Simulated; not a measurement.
# TlBi: a single-point run

Aim: a sound single-point run of TlBi. The structure is shown as the input types it. The cell is built on a prototype (rocksalt) and needn't be the phase found in nature.

Program: an electronic-structure code. Level of theory: density functional or hybrid calculation with the settings of its input, plane waves. These are calculated values, not measurements.

1 further run of the same task is left out (it didn't finish).

### 1 The system as given

It takes space group Fm-3m (No. 225, cubic). Conventional cell: a = 6.379 Å, b = 6.379 Å, c = 6.379 Å, α = 90.00°, β = 90.00°, γ = 90.00°. Tl (site symmetry m-3m) has 6 Bi at 3.19 Å as nearest neighbours. Bi (site symmetry m-3m) is surrounded by 6 Tl at 3.19 Å.

As a file:

```cif
data_structure
_symmetry_space_group_name_H-M 'P 1'
_symmetry_Int_Tables_number 1
_cell_length_a 4.5106
_cell_length_b 4.5106
_cell_length_c 4.5106
_cell_angle_alpha 60.000
_cell_angle_beta 60.000
_cell_angle_gamma 60.000
_cell_volume 64.89
loop_
_atom_site_label
_atom_site_type_symbol
_atom_site_fract_x
_atom_site_fract_y
_atom_site_fract_z
_atom_site_occupancy
Tl1 Tl 0.00000 0.00000 0.00000 1
Bi1 Bi 0.50000 0.50000 0.50000 1
```

### 2 The run

File input.yaml:

```yaml
crystal:
  lattice:
    - [0.0, 3.1894653633, 3.1894653633]
    - [3.1894653633, 0.0, 3.1894653633]
    - [3.1894653633, 3.1894653633, 0.0]
  atoms:
    - { symbol: Tl, position: [0.0, 0.0, 0.0] }
    - { symbol: Bi, position: [0.5, 0.5, 0.5] }
kpoints:
  mp_grid: { grid: [6, 6, 6] }
hamiltonian:
  xc: pbe
scf:
  occupations: { method: methfessel_paxton, width: 1.5 }
  n_extra_bands: 4
output:
  forces: true
  stress: true
  eigenvalues: true
```

Started as:

```bash
$ dft run input.yaml --threads 4 --pin off --max-ram 3686MiB --backend cpu --events-out ev --progress --plain --runs-dir out
```

What happens when this is run?

The run converged and reported no error. That alone doesn't make the input a sound one.

In the input, scf.occupations.width is 1.5. A smearing this wide moves electrons out of filled levels into empty ones.

Run again and compare: set scf.occupations.width to 0.2.

Of two timed runs behind this (inputs of 2 atoms), the shorter took 0.88 s of wall time and the longer 0.97 s, on 4 threads of Arm Neoverse N1. The hosts were shared, so the times are rough. The program was a development build.
